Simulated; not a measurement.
# AlSi2: a trial structure relaxed, part 2 of 2

Aim: relax a trial structure of AlSi2 and see where it ends.

DFT PBE, scalar-relativistic, plane waves, PAW. The steps go on from the part before.

## (4) Relaxation on the finer mesh

The end of the coarse run is made exact in the group found at a tolerance of 0.06 Å and reduced to its primitive cell.

Input file input.yaml:

```yaml
crystal:
  lattice:
    - [3.2930746416, 0.0, 0.0]
    - [-1.6465373208, 2.8518862962, 0.0]
    - [0.0, 0.0, 10.6125855284]
  atoms:
    - { symbol: Al, position: [0.0, 0.0, 0.0067609746] }
    - { symbol: Al, position: [0.0, 0.0, 0.6572987452] }
    - { symbol: Si, position: [0.3333333333, 0.6666666667, 0.1835623315] }
    - { symbol: Si, position: [0.0, 0.0, 0.3341453358] }
    - { symbol: Si, position: [0.6666666667, 0.3333333333, 0.48295913] }
    - { symbol: Si, position: [0.3333333333, 0.6666666667, 0.8302645828] }
basis:
  ecutwfc: 420
kpoints:
  mp_grid: { grid: [12, 12, 4] }
hamiltonian:
  xc: pbe
scf:
  occupations: { method: gaussian, width: 0.1 }
output:
  forces: true
  stress: true
  eigenvalues: true
  write_density: true
  write_potential: true
  elf: true
  volumetric_format: npy
relax:
  adjacent_minimum: "off"
  f_tol: 0.01
  max_steps: 80
  cell: { stress_tol: 0.05 }
```

On the command line:

```bash
$ dft run input.yaml --threads 1 --pin off --max-ram 2560MiB --backend cpu --events-out ev --progress --plain --runs-dir out
```

What it wrote:

```text
Warning: RAYON_NUM_THREADS=1 ignored (pool sized by the plan → 1); use --threads N
[... 9 set-up lines as earlier in the session ...]
Crystal: 6 atoms, lattice volume = 99.668 Å³
Basis set: ecut = 420 eV, 1979 PW (Γ), exchange–correlation on 48×48×144 points (8 copies of the dense FFT grid, shifted against one another)
Bands: 17, of which v1, the nominal top of the filled ones, is band 11 counted from 1 (10 counted from 0)
[... 1 set-up line as earlier in the session ...]
Space group: P3m1 (ITA 156), of the structure as read, at distance tolerance 4.6e-5 Å
k-points: 69 of 576 (time reversal used)
[... 8 set-up lines as earlier in the session ...]
SCF iter   1: F=—  HF=-3616.280501 eV  |F-HF|=—  |Δ(HF+E_count)|=         —  Δρ=3.33e-3  dr2=1.16e-1  ethr=1.77e-3  ⟨swp⟩=6.7  Hψ=7621  notcnv=0
preconditioner: auto → none  [metal: Δε(μ)=0.008 eV  Ē_g=7.306 eV  σ=0.100 eV  W_gap=0.05  n_scr=6 (ndim 8)  ℏωp=17.4 eV  f_vac=0.000  D(μ)=2.56/eV (n_scr^D=6)  sad-step TF]
SCF iter   2: F=—  HF=-3616.278979 eV  |F-HF|=—  |Δ(HF+E_count)|=   1.52e-3  Δρ=2.55e-3  dr2=8.86e-2  ethr=5.26e-4  ⟨swp⟩=1.0  Hψ=1725  notcnv=0  defer=1
SCF iter   3: F=—  HF=-3616.274983 eV  |F-HF|=—  |Δ(HF+E_count)|=   4.00e-3  Δρ=1.27e-3  dr2=2.84e-2  ethr=4.03e-4  ⟨swp⟩=1.7  Hψ=1183  notcnv=0  defer=1
SCF iter   4: F=—  HF=-3616.273460 eV  |F-HF|=—  |Δ(HF+E_count)|=   1.52e-3  Δρ=4.89e-4  dr2=4.27e-3  ethr=1.29e-4  ⟨swp⟩=1.2  Hψ=1099  notcnv=0  defer=1
SCF iter   5: F=—  HF=-3616.273172 eV  |F-HF|=—  |Δ(HF+E_count)|=   2.88e-4  Δρ=1.55e-4  dr2=4.29e-5  ethr=1.94e-5  ⟨swp⟩=1.2  Hψ=1099  notcnv=0  defer=1
SCF iter   6: F=—  HF=-3616.273195 eV  |F-HF|=—  |Δ(HF+E_count)|=   2.29e-5  Δρ=6.64e-5  dr2=5.52e-6  ethr=1.95e-7  ⟨swp⟩=2.3  Hψ=1576  notcnv=0  defer=1
SCF iter   7: F=—  HF=-3616.273197 eV  |F-HF|=—  |Δ(HF+E_count)|=   1.86e-6  Δρ=2.54e-5  dr2=8.41e-7  ethr=2.51e-8  ⟨swp⟩=2.5  Hψ=1596  notcnv=0  defer=1
SCF iter   8: F=-3616.273197 eV  HF=-3616.273197 eV  |F-HF|=1.15e-9  |Δ(HF+E_count)|=   2.87e-7  Δρ=6.35e-6  dr2=4.31e-8  ethr=4.55e-10  ⟨swp⟩=9.0  Hψ=8013  notcnv=0
SCF 1 converged in 8 iterations: F = -3616.273197 eV  dr2 = 4.31e-8
relax step   1: F+E_penalty+E_count = -3616.27319726 eV  Δ(F+E_penalty+E_count) = +0.000e0 eV  max|allowed force component| = 1.560e-1 eV/Å  Δτ_max = 0.0000 Å  P = +0.546 GPa  Ω = 99.668 Å³  (8 SCF iters, dr2 threshold 1.00e-7 eV, accepted)
Crystal: 6 atoms, lattice volume = 101.064 Å³
Basis set: ecut = 420 eV, 1991 PW (Γ), exchange–correlation on 48×48×144 points (8 copies of the dense FFT grid, shifted against one another)
[... 2 set-up lines as earlier in the session ...]
iter 1 solved again at ethr=4.45e-5 eV; its pass at ethr=3.10e-3 eV (dr2=9.78e-3 eV) is discarded
SCF iter   1: F=—  HF=-3616.286978 eV  |F-HF|=—  |Δ(HF+E_count)|=         —  Δρ=1.72e-3  dr2=9.73e-3  ethr=4.45e-5  ⟨swp⟩=1.0  Hψ=7783  notcnv=0
preconditioner: auto → none  [metal: Δε(μ)=0.027 eV  Ē_g=7.267 eV  σ=0.100 eV  W_gap=0.15  n_scr=6 (ndim 8)  ℏωp=17.3 eV  f_vac=0.000  D(μ)=2.81/eV (n_scr^D=12)]
SCF iter   2: F=—  HF=-3616.286076 eV  |F-HF|=—  |Δ(HF+E_count)|=   9.02e-4  Δρ=8.06e-4  dr2=1.88e-3  ethr=4.42e-5  ⟨swp⟩=2.4  Hψ=1651  notcnv=0
SCF iter   3: F=—  HF=-3616.285902 eV  |F-HF|=—  |Δ(HF+E_count)|=   1.74e-4  Δρ=4.66e-4  dr2=3.64e-4  ethr=8.56e-6  ⟨swp⟩=1.9  Hψ=1469  notcnv=0
SCF iter   4: F=—  HF=-3616.285922 eV  |F-HF|=—  |Δ(HF+E_count)|=   1.93e-5  Δρ=2.21e-4  dr2=4.21e-4  ethr=1.65e-6  ⟨swp⟩=1.9  Hψ=1324  notcnv=0
SCF iter   5: F=—  HF=-3616.285888 eV  |F-HF|=—  |Δ(HF+E_count)|=   3.38e-5  Δρ=6.36e-5  dr2=2.29e-5  ethr=1.65e-6  ⟨swp⟩=1.0  Hψ=1174  notcnv=0
SCF iter   6: F=—  HF=-3616.285886 eV  |F-HF|=—  |Δ(HF+E_count)|=   2.07e-6  Δρ=1.24e-5  dr2=1.32e-6  ethr=1.04e-7  ⟨swp⟩=1.1  Hψ=1202  notcnv=0
SCF iter   7: F=-3616.285886 eV  HF=-3616.285886 eV  |F-HF|=5.01e-9  |Δ(HF+E_count)|=   2.47e-8  Δρ=2.71e-6  dr2=1.08e-8  ethr=2.73e-9  ⟨swp⟩=9.5  Hψ=7892  notcnv=0
SCF 2 converged in 7 iterations: F = -3616.285886 eV  dr2 = 1.08e-8
relax step   2: F+E_penalty+E_count = -3616.28588573 eV  Δ(F+E_penalty+E_count) = -1.269e-2 eV  max|allowed force component| = 7.243e-2 eV/Å  Δτ_max = 0.0175 Å  P = +0.073 GPa  Ω = 101.064 Å³  energy of the carried Pulay correction = -3.079e-4 eV  (7 SCF iters, dr2 threshold 6.00e-7 eV, accepted)
Crystal: 6 atoms, lattice volume = 101.127 Å³
iter 1 solved again at ethr=6.35e-6 eV; its pass at ethr=3.10e-3 eV (dr2=1.40e-3 eV) is discarded
SCF iter   1: F=—  HF=-3616.287104 eV  |F-HF|=—  |Δ(HF+E_count)|=         —  Δρ=4.82e-4  dr2=1.41e-3  ethr=6.35e-6  ⟨swp⟩=1.2  Hψ=6759  notcnv=0
preconditioner: auto → none  [metal: Δε(μ)=0.050 eV  Ē_g=7.262 eV  σ=0.100 eV  W_gap=0.28  n_scr=6 (ndim 8)  ℏωp=17.3 eV  f_vac=0.000  D(μ)=2.71/eV (n_scr^D=12)]
SCF iter   2: F=—  HF=-3616.286950 eV  |F-HF|=—  |Δ(HF+E_count)|=   1.53e-4  Δρ=2.13e-4  dr2=3.50e-4  ethr=6.35e-6  ⟨swp⟩=2.2  Hψ=1514  notcnv=0
SCF iter   3: F=—  HF=-3616.286912 eV  |F-HF|=—  |Δ(HF+E_count)|=   3.89e-5  Δρ=1.04e-4  dr2=3.13e-5  ethr=1.59e-6  ⟨swp⟩=1.7  Hψ=1382  notcnv=0
SCF iter   4: F=—  HF=-3616.286903 eV  |F-HF|=—  |Δ(HF+E_count)|=   8.08e-6  Δρ=5.45e-5  dr2=8.16e-6  ethr=1.42e-7  ⟨swp⟩=1.5  Hψ=1245  notcnv=0
iter 5 did not close the SCF: its close was put off for the readings that it lacked (scf_convergence_deferred on its scf_iter line)
SCF iter   5: F=-3616.286903 eV  HF=-3616.286903 eV  |F-HF|=5.06e-8  |Δ(HF+E_count)|=   4.16e-7  Δρ=1.21e-5  dr2=1.59e-7  ethr=3.71e-8  ⟨swp⟩=1.0  Hψ=1178  notcnv=0
SCF iter   6: F=-3616.286903 eV  HF=-3616.286903 eV  |F-HF|=3.78e-8  |Δ(HF+E_count)|=   2.11e-8  Δρ=3.85e-6  dr2=4.86e-8  ethr=7.25e-10  ⟨swp⟩=6.1  Hψ=6758  notcnv=0
SCF 3 converged in 6 iterations: F = -3616.286903 eV  dr2 = 4.86e-8
relax step   3: F+E_penalty+E_count = -3616.28690300 eV  Δ(F+E_penalty+E_count) = -1.017e-3 eV  max|allowed force component| = 3.228e-2 eV/Å  Δτ_max = 0.0064 Å  P = -0.066 GPa  Ω = 101.127 Å³  energy of the carried Pulay correction = -3.216e-4 eV  (6 SCF iters, dr2 threshold 3.28e-7 eV, accepted)
Crystal: 6 atoms, lattice volume = 100.938 Å³
iter 1 solved again at ethr=3.59e-6 eV; its pass at ethr=3.10e-3 eV (dr2=7.90e-4 eV) is discarded
SCF iter   1: F=—  HF=-3616.287140 eV  |F-HF|=—  |Δ(HF+E_count)|=         —  Δρ=4.00e-4  dr2=8.03e-4  ethr=3.59e-6  ⟨swp⟩=1.3  Hψ=6783  notcnv=0
preconditioner: auto → none  [metal: Δε(μ)=0.046 eV  Ē_g=7.272 eV  σ=0.100 eV  W_gap=0.26  n_scr=6 (ndim 8)  ℏωp=17.3 eV  f_vac=0.000  D(μ)=2.64/eV (n_scr^D=6)]
SCF iter   2: F=—  HF=-3616.287025 eV  |F-HF|=—  |Δ(HF+E_count)|=   1.15e-4  Δρ=1.40e-4  dr2=9.15e-5  ethr=3.59e-6  ⟨swp⟩=2.6  Hψ=1661  notcnv=0
SCF iter   3: F=—  HF=-3616.287004 eV  |F-HF|=—  |Δ(HF+E_count)|=   2.06e-5  Δρ=6.80e-5  dr2=7.29e-6  ethr=4.16e-7  ⟨swp⟩=2.5  Hψ=1704  notcnv=0
SCF iter   4: F=—  HF=-3616.287003 eV  |F-HF|=—  |Δ(HF+E_count)|=   1.51e-6  Δρ=2.71e-5  dr2=4.54e-6  ethr=3.31e-8  ⟨swp⟩=2.0  Hψ=1341  notcnv=0
SCF iter   5: F=—  HF=-3616.287002 eV  |F-HF|=—  |Δ(HF+E_count)|=   4.41e-7  Δρ=9.58e-6  dr2=1.71e-7  ethr=2.07e-8  ⟨swp⟩=1.5  Hψ=1276  notcnv=0
SCF iter   6: F=-3616.287002 eV  HF=-3616.287002 eV  |F-HF|=8.71e-10  |Δ(HF+E_count)|=   6.19e-9  Δρ=3.17e-6  dr2=8.27e-9  ethr=2.96e-10  ⟨swp⟩=7.2  Hψ=5963  notcnv=0
SCF 4 converged in 6 iterations: F = -3616.287002 eV  dr2 = 8.27e-9
relax step   4: F+E_penalty+E_count = -3616.28700225 eV  Δ(F+E_penalty+E_count) = -9.925e-5 eV  max|allowed force component| = 2.303e-2 eV/Å  Δτ_max = 0.0049 Å  P = +0.121 GPa  Ω = 100.938 Å³  energy of the carried Pulay correction = -2.801e-4 eV  (6 SCF iters, dr2 threshold 6.51e-8 eV, accepted)
Crystal: 6 atoms, lattice volume = 101.043 Å³
iter 1 solved again at ethr=5.27e-7 eV; its pass at ethr=3.10e-3 eV (dr2=1.16e-4 eV) is discarded
SCF iter   1: F=—  HF=-3616.287099 eV  |F-HF|=—  |Δ(HF+E_count)|=         —  Δρ=1.41e-4  dr2=1.17e-4  ethr=5.27e-7  ⟨swp⟩=1.5  Hψ=6833  notcnv=0
preconditioner: auto → none  [metal: Δε(μ)=0.046 eV  Ē_g=7.266 eV  σ=0.100 eV  W_gap=0.25  n_scr=6 (ndim 8)  ℏωp=17.3 eV  f_vac=0.000  D(μ)=2.70/eV (n_scr^D=12)]
SCF iter   2: F=—  HF=-3616.287089 eV  |F-HF|=—  |Δ(HF+E_count)|=   1.02e-5  Δρ=6.12e-5  dr2=2.50e-5  ethr=5.27e-7  ⟨swp⟩=2.2  Hψ=1498  notcnv=0
SCF iter   3: F=—  HF=-3616.287078 eV  |F-HF|=—  |Δ(HF+E_count)|=   1.03e-5  Δρ=3.30e-5  dr2=2.85e-6  ethr=1.14e-7  ⟨swp⟩=2.0  Hψ=1400  notcnv=0
SCF iter   4: F=—  HF=-3616.287078 eV  |F-HF|=—  |Δ(HF+E_count)|=   1.06e-7  Δρ=1.49e-5  dr2=1.60e-6  ethr=1.30e-8  ⟨swp⟩=1.9  Hψ=1309  notcnv=0
iter 5 did not close the SCF: its close was put off for the readings that it lacked (scf_convergence_deferred on its scf_iter line)
SCF iter   5: F=-3616.287078 eV  HF=-3616.287078 eV  |F-HF|=4.18e-9  |Δ(HF+E_count)|=   1.67e-7  Δρ=3.91e-6  dr2=1.49e-8  ethr=7.28e-9  ⟨swp⟩=1.1  Hψ=1185  notcnv=0
SCF iter   6: F=-3616.287078 eV  HF=-3616.287078 eV  |F-HF|=8.62e-10  |Δ(HF+E_count)|=   1.15e-9  Δρ=1.67e-6  dr2=2.89e-9  ethr=6.77e-11  ⟨swp⟩=5.2  Hψ=6096  notcnv=0
SCF 5 converged in 6 iterations: F = -3616.287078 eV  dr2 = 2.89e-9
relax step   5: F+E_penalty+E_count = -3616.28707817 eV  Δ(F+E_penalty+E_count) = -7.592e-5 eV  max|allowed force component| = 3.833e-3 eV/Å  Δτ_max = 0.0024 Å  P = +0.005 GPa  Ω = 101.043 Å³  energy of the carried Pulay correction = -3.033e-4 eV  (6 SCF iters, dr2 threshold 6.60e-8 eV, accepted)
[... 1 set-up line as earlier in the session ...]
iter 1 solved again at ethr=8.42e-7 eV; its pass at ethr=3.10e-3 eV (dr2=1.85e-4 eV) is discarded
SCF iter   1: F=—  HF=-3616.287498 eV  |F-HF|=—  |Δ(HF+E_count)|=         —  Δρ=1.76e-5  dr2=2.94e-8  ethr=8.42e-7  ⟨swp⟩=2.9  Hψ=10258  notcnv=0
eigensolver tolerance schedule: the retry pair's looser diagonalisation over-reported the residual by 6305.40 of it (diagonalisation noise at an unbounded share of the residual, at the tolerance the schedule requests for it); recorded, not acted on — ethr = c·dr2/N_el stays at c = 1.0e-1
preconditioner: auto → none  [metal: Δε(μ)=0.046 eV  Ē_g=7.266 eV  σ=0.100 eV  W_gap=0.25  n_scr=6 (ndim 8)  ℏωp=17.3 eV  f_vac=0.000  D(μ)=2.69/eV (n_scr^D=12)]
SCF iter   2: F=—  HF=-3616.287491 eV  |F-HF|=—  |Δ(HF+E_count)|=   6.34e-6  Δρ=9.10e-6  dr2=8.43e-9  ethr=1.34e-10  ⟨swp⟩=3.0  Hψ=2362  notcnv=0
SCF iter   3: F=—  HF=-3616.287492 eV  |F-HF|=—  |Δ(HF+E_count)|=   1.43e-7  Δρ=2.35e-6  dr2=3.43e-9  ethr=3.83e-11  ⟨swp⟩=2.0  Hψ=1910  notcnv=0
SCF iter   4: F=—  HF=-3616.287492 eV  |F-HF|=—  |Δ(HF+E_count)|=   8.86e-9  Δρ=3.51e-7  dr2=3.43e-10  ethr=1.56e-11  ⟨swp⟩=2.6  Hψ=1828  notcnv=0
SCF iter   5: F=—  HF=-3616.287492 eV  |F-HF|=—  |Δ(HF+E_count)|=  2.77e-11  Δρ=1.59e-7  dr2=1.11e-10  ethr=1.56e-12  ⟨swp⟩=2.3  Hψ=1587  notcnv=0
SCF iter   6: F=-3616.287492 eV  HF=-3616.287492 eV  |F-HF|=1.36e-12  |Δ(HF+E_count)|=  7.73e-12  Δρ=9.91e-8  dr2=9.72e-12  ethr=1.00e-12  ⟨swp⟩=5.2  Hψ=4504  notcnv=0
SCF 6 converged in 6 iterations: F = -3616.287492 eV  dr2 = 9.72e-12
relax step   6: F+E_penalty+E_count = -3616.28749160 eV  Δ(F+E_penalty+E_count) = -4.134e-4 eV  max|allowed force component| = 3.820e-3 eV/Å  Δτ_max = 0.0000 Å  P = +0.012 GPa  Ω = 101.043 Å³  stress off target by 2.15e-2 GPa  SCF on the basis re-selected at this cell (its energy is not comparable with the rows above)  (6 SCF iters)
basis re-selected at this cell: Δ(F+E_penalty+E_count) = -4.134e-4 eV, ΔP = +0.008 GPa vs the last step (what re-selecting the basis moved, of the pressure what is left beyond the Pulay correction that the steps carried, after the strain that the cell walked since its last selection, with what the two solves' SCF thresholds leave and, on support functions, any second-order correction that the steps lacked; it is no measure of the basis error at this ecutwfc). This SCF's stress stands 2.15e-2 GPa from its target on what of the cell is left free (relax.cell.stress_tol is 5.00e-2 GPa) and its largest allowed force component is 3.82e-3 eV/Å (relax.f_tol is 1.00e-2 eV/Å): within both
SCF converged after 6 iterations
Free energy (F): -3616.287492 eV
Harris-Foulkes:  -3616.287492 eV  (|F-HF|=1.36e-12)
Internal energy: -3616.274038 eV  (E = F + TS)
E sigma→0 (E₀):  -3616.280765 eV
Entropy (-TS):   -0.013454 eV (-2.242 meV/atom)
Fermi energy:    8.099600 eV
--- Per-component energies (eV) ---
  E_band       = 69.767804
  E_kinetic    = 204.901833
  E_local      = -57.897641  (includes V_loc(G=0)·N_el)
  E_nonlocal   = 123.837629
  E_hartree    = 29.975092
  E_xc         = -300.653494
  E_vxc        = -245.448273  (∫ρ·V_xc dr)
  E_paw        = -2984.010968  (= ΣΔE_a)
  E_vpaw       = -15.575954  (= ΣTr[D̂ρ^β])
  E_aug_tail   = 0.000023  (compensation charges beyond the density's cutoff)
  E_ewald      = -632.426513
  E_smearing   = -0.013454  (= −TS)
  E_closure    = 0.000000  (closes the sum)
  Σ components = -3616.287492   (vs F -3616.287492, Δ=0.00e0)
--- Forces (eV/Å), atoms counted from 1 ---
  atom   1  Al    -0.00000000    -0.00000000     0.00062981
  atom   2  Al    -0.00000000     0.00000000    -0.00103771
  atom   3  Si     0.00000000     0.00000000    -0.00337466
  atom   4  Si     0.00000000     0.00000000     0.00382030
  atom   5  Si     0.00000000    -0.00000000    -0.00061382
  atom   6  Si     0.00000000     0.00000000     0.00057524
  max |Σ_I F_I| component: 8.30e-7 eV/Å
--- Stress (GPa, compression-positive) ---
        0.021484       0.000000       0.000000
        0.000000       0.021484       0.000000
        0.000000       0.000000      -0.005720
  P = ⅓ Tr σ = 0.0124 GPa (0.124 kbar)
--- Band table (eV; the first three rows and the last of 69) ---
  k-point 0: bands = ["-4.7973", "-2.9506", "-2.6164", "1.0607", "1.2778", "6.3232", "8.6552", "9.8341", "9.8341", "10.7730", "10.7730", "11.4742", "11.4742", "13.3030", "13.3030", "13.7295", "14.1109"]
  k-point 1: bands = ["-4.7823", "-3.2318", "-2.1712", "0.0717", "2.4658", "5.3754", "9.7235", "9.8355", "9.8355", "10.7826", "10.7826", "11.4406", "11.4406", "13.3384", "13.3384", "13.5831", "13.7547"]
  k-point 2: bands = ["-4.7663", "-3.3795", "-1.7611", "-0.5127", "3.8361", "3.9528", "9.8368", "9.8368", "10.7930", "10.7930", "11.3178", "11.4074", "11.4074", "11.8683", "13.3540", "13.3540", "13.7445"]
  k-point 68: bands = ["0.2162", "0.6750", "0.6971", "1.3815", "2.4212", "3.4422", "3.7439", "4.0825", "4.7567", "5.1045", "5.2628", "5.6243", "8.2787", "9.2809", "9.5139", "9.8198", "10.1055"]
--- Relaxed structure (5 steps of the walk, 5 accepted, 1 SCFs on fresh bases) ---
  F+E_penalty+E_count = -3616.28749160 eV   max|allowed force component| = 3.820e-3 eV/Å   (the final SCF, on the basis selected at the relaxed cell)
  cell:  # Å, volume = 101.0432 Å³
    - [3.3336709695221742, 8.572226941606396e-33, 5.800583234879386e-19]
    - [-1.6668354847610871, 2.8870437474649018, -2.9002916174396647e-19]
    - [1.869352881253774e-18, 1.9396767969959903e-32, 10.49859345174912]
  atoms:
    - { symbol: Al, position: [-1.3251554250897974e-17, -1.850371707924006e-17, 0.0042015420685104264] }
    - { symbol: Al, position: [-1.1650137980930513e-17, -1.850371707924006e-17, 0.6592151508632784] }
    - { symbol: Si, position: [0.33333333333333337, 0.6666666666666667, 0.18418930804755984] }
    - { symbol: Si, position: [-1.208371610347811e-17, -1.8503717079240062e-17, 0.33484992317611084] }
    - { symbol: Si, position: [0.6666666666666667, 0.33333333333333337, 0.48238078130927103] }
    - { symbol: Si, position: [0.33333333333333337, 0.6666666666666667, 0.8301543944352697] }
```

It took 20 s on 1 thread of AMD EPYC 9R45 (Zen 5), shared host; peak memory 0.45 GiB.

Relaxation path:

```
step  energy from step 1 (eV/cell)  largest force component (eV/Å)  pressure (GPa)  volume (Å³)
   1                        0.0000                          0.1560            0.55        99.67
   2                       -0.0127                          0.0724            0.07       101.06
   3                       -0.0137                          0.0323           -0.07       101.13
   4                       -0.0138                          0.0230            0.12       100.94
   5                       -0.0139                          0.0038            0.00       101.04
   6                       -0.0143                          0.0038            0.01       101.04
```

Step 1 is the start. Step 6 repeats the geometry before it on a plane-wave basis chosen anew for that cell, so its energy need not be comparable with the rows above.

|  | before | after | change |
| --- | --- | --- | --- |
| a (Å) | 3.293 | 3.334 | +1.2 % |
| b (Å) | 3.293 | 3.334 | +1.2 % |
| c (Å) | 10.613 | 10.499 | -1.1 % |
| volume (Å³/atom) | 16.61 | 16.84 | +1.4 % |
| shortest distance (Å) | 2.472 | 2.471 | 0.0 % |
| space group (0.01 Å) | P3m1 | P3m1 | same |

Forces and stress were held to the start's 6 operations: a distortion of lower symmetry was not tested.

Density in a lattice plane of the grid's cell (edges 3.33 and 10.50 Å, at 1.000 of the third edge), which holds Al and Si.

Ten even steps from '0' (0.07 e/Å³) to '9' (0.40 e/Å³):
```
13432343
34445444
22456542
23456543
44444444
02432342
00321230
23432343
33444443
23456543
55666665
89864689
05953595
37953597
88765678
34566654
22456542
44444444
12422242
00321230
```
Columns run along the first of these edges and rows up along the second, over one cell in 8 and 20 even steps from the bottom left corner. Atoms in the plane (fractional): Al at (1.00, 0.00), Al at (1.00, 0.66), Si at (1.00, 0.33).

ELF in the same plane.

Values, 12 rows by 6 columns:
```
0.44 0.61 0.64 0.61 0.64 0.61
0.22 0.36 0.61 0.64 0.61 0.36
0.48 0.61 0.64 0.62 0.64 0.61
0.32 0.11 0.46 0.29 0.46 0.11
0.37 0.62 0.61 0.54 0.61 0.62
0.20 0.34 0.59 0.62 0.59 0.34
0.54 0.69 0.67 0.58 0.67 0.69
0.57 0.43 0.56 0.25 0.56 0.43
0.57 0.69 0.66 0.57 0.66 0.69
0.18 0.31 0.59 0.63 0.59 0.31
0.42 0.63 0.61 0.54 0.61 0.63
0.39 0.10 0.45 0.28 0.45 0.10
```
Columns run along the first of these edges and rows up along the second, over one cell in 6 and 12 even steps from the bottom left corner. Atoms in the plane (fractional): Al at (1.00, 0.00), Al at (1.00, 0.66), Si at (1.00, 0.33).

Both are smooth fields of the valence electrons: close to the nuclei they are not physical.

The highest ELF values outside the cores: 0.84 on the Si–Si line, 1.1 Å from Si; 0.83 on the Si–Al line, 1.0 Å from Si.

## (5) Variant: symmetry.detect false, eigensolver.kind davidson

Input file input.yaml:

```yaml
crystal:
  lattice:
    - [3.3336709695, 0.0, 0.0]
    - [-1.6668354848, 2.8870437475, 0.0]
    - [0.0, 0.0, 10.4985934517]
  atoms:
    - { symbol: Al, position: [0.0, 0.0, 0.0042015421] }
    - { symbol: Al, position: [0.0, 0.0, 0.6592151509] }
    - { symbol: Si, position: [0.3333333333, 0.6666666667, 0.184189308] }
    - { symbol: Si, position: [0.0, 0.0, 0.3348499232] }
    - { symbol: Si, position: [0.6666666667, 0.3333333333, 0.4823807813] }
    - { symbol: Si, position: [0.3333333333, 0.6666666667, 0.8301543944] }
  symmetry: { detect: false }
basis:
  ecutwfc: 420
kpoints:
  mp_grid: { grid: [12, 12, 4] }
hamiltonian:
  xc: pbe
scf:
  occupations: { method: gaussian, width: 0.1 }
  eigensolver: { kind: davidson }
output:
  forces: true
  eigenvalues: true
  stress: true
```

On the command line:

```bash
$ dft run input.yaml --threads 1 --pin off --max-ram 2560MiB --backend cpu --events-out ev --progress --plain --runs-dir out
```

What it wrote, shortened:

```text
Warning: RAYON_NUM_THREADS=1 ignored (pool sized by the plan → 1); use --threads N
[...]
[... 4 set-up lines as earlier in the session ...]
[...]
Crystal: 6 atoms, lattice volume = 101.043 Å³
Basis set: ecut = 420 eV, 1991 PW (Γ), exchange–correlation on 48×48×144 points (8 copies of the dense FFT grid, shifted against one another)
Bands: 17, of which v1, the nominal top of the filled ones, is band 11 counted from 1 (10 counted from 0)
Symmetry: 1 space group operations
k-points: 292 of 576 (time reversal used)
[...]
SCF iter   1: F=—  HF=-3616.296156 eV  |F-HF|=—  |Δ(HF+E_count)|=         —  Δρ=3.44e-3  dr2=1.35e-1  ethr=1.77e-3  ⟨swp⟩=10.9  Hψ=30364  notcnv=10
[...]
SCF converged after 9 iterations
Free energy (F): -3616.287492 eV
[...]
E sigma→0 (E₀):  -3616.280765 eV
Entropy (-TS):   -0.013454 eV (-2.242 meV/atom)
Fermi energy:    8.099601 eV
[...]
--- Forces (eV/Å), atoms counted from 1 ---
  atom   1  Al    -0.00000012    -0.00000007     0.00063676
  atom   2  Al     0.00000000     0.00000006    -0.00105935
  atom   3  Si     0.00000017     0.00000015    -0.00341409
  atom   4  Si    -0.00000008    -0.00000018     0.00383818
  atom   5  Si    -0.00000008     0.00000000    -0.00058833
  atom   6  Si     0.00000014     0.00000010     0.00059061
[...]
--- Stress (GPa, compression-positive) ---
        0.021497      -0.000001       0.000000
       -0.000001       0.021498       0.000000
        0.000000       0.000000      -0.005720
  P = ⅓ Tr σ = 0.0124 GPa (0.124 kbar)
--- Band table (eV; the first three rows and the last of 292) ---
  k-point 0: bands = ["-4.7973", "-2.9506", "-2.6164", "1.0607", "1.2778", "6.3232", "8.6553", "9.8341", "9.8341", "10.7730", "10.7730", "11.4742", "11.4742", "13.3030", "13.3030", "13.7295", "14.1109"]
[...]
```

Wall time 18 s (1 thread of AMD EPYC 9R45 (Zen 5), shared host); peak memory 0.52 GiB.

| run | ending | energy change | pressure (GPa) | gap (eV) | force (eV/Å) | cycles | time |
| --- | --- | --- | --- | --- | --- | --- | --- |
| step 4 | converged | 0 | 0.0 | 0.00 | 0.00 | - | 20 s |
| variant | converged | 0.0 meV/atom | 0.0 | 0.00 | 0.00 | 9 | 18 s |

The changed use of symmetry and solver doesn't alter the result here (within 0.5 meV/atom).

## (6) Results

The summary covers parts 1 to 2. Changes of volume or cell count from the first structure of part 1.

| quantity | value |
| --- | --- |
| symmetry at the end (tolerance 0.05 Å) | space group P3m1 (No. 156) |
| conventional cell | a = 3.334 Å, b = 3.334 Å, c = 10.499 Å, α = 90.00°, β = 90.00°, γ = 120.00° |
| volume | 16.84 Å³/atom |
| energy over the elements | +0.33 eV/atom |
| gap on the mesh | none (metal) |

**Reading.** The space group P3m1 (No. 156) is kept, and the volume per atom shrinks by 10.7 % from the first guess. With a positive formation energy it can't be a ground state. No finished test with a distortion of lower symmetry is shown, so the end may be a saddle point.
